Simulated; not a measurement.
**BaRe (CsCl type): a single-point run**

The task is a single-point run on BaRe (CsCl type). The structure is shown as the input types it.

Computed with an electronic-structure code (DFT PBEsol, scalar-relativistic, plane waves, PAW, unless a step's input says otherwise).

### Step 1. The system as given

The structure is cubic, space group Pm-3m (No. 221). The conventional cell has a = 3.615 Å, b = 3.615 Å, c = 3.615 Å, α = 90.00°, β = 90.00°, γ = 90.00°. Around Ba (site symmetry m-3m) lie 8 Re at 3.13 Å. Around Re (site symmetry m-3m) lie 8 Ba at 3.13 Å.

Coordinates:

```cif
data_structure
_symmetry_space_group_name_H-M 'Pm-3m'
_symmetry_Int_Tables_number 221
_cell_length_a 3.6153
_cell_length_b 3.6153
_cell_length_c 3.6153
_cell_angle_alpha 90.000
_cell_angle_beta 90.000
_cell_angle_gamma 90.000
_cell_volume 47.25
loop_
_atom_site_label
_atom_site_type_symbol
_atom_site_symmetry_multiplicity
_atom_site_Wyckoff_symbol
_atom_site_fract_x
_atom_site_fract_y
_atom_site_fract_z
_atom_site_occupancy
Ba1 Ba 1 a 0.00000 0.00000 0.00000 1
Re1 Re 1 b 0.50000 0.50000 0.50000 1
```

### Step 2. Input and run

input.yaml

```yaml
crystal:
  lattice:
    - [3.6152710177, 0.0, 0.0]
    - [0.0, 3.6152710177, 0.0]
    - [0.0, 0.0, 3.6152710177]
  atoms:
    - { symbol: Ba, position: [0.0, 0.0, 0.0] }
    - { symbol: Re, position: [0.5, 0.5, 0.5] }
basis:
  ecutwfc: 420
  ecutrho_ratio: 4
kpoints:
  mp_grid: { grid: [8, 8, 8] }
hamiltonian:
  xc: pbesol
scf:
  occupations: { method: fermi_dirac, width: 1.0 }
  max_iter: 75
output:
  forces: true
  stress: true
```

On the command line:

```sh
dft run input.yaml --threads 4 --pin off --max-ram 4096MiB --backend cpu --events-out ev --progress --plain --runs-dir out
```

What happens when this is run?

The run converged and reported no error. That alone doesn't make the input a sound one.

In the input, scf.occupations.method is fermi_dirac; scf.occupations.width is 1.0. The width is far wider than usual, so occupations near the Fermi level are blurred and the entropy term grows. A Fermi-Dirac width of 1 eV is an electron temperature of 11600 K.

Run again and compare: set scf.occupations.method to gaussian and scf.occupations.width to 0.05.

Run time: the run behind this (2 atoms in its input) took 1.4 s of wall time on 4 threads of Arm Neoverse N1. The host was shared, and the program was a development build.
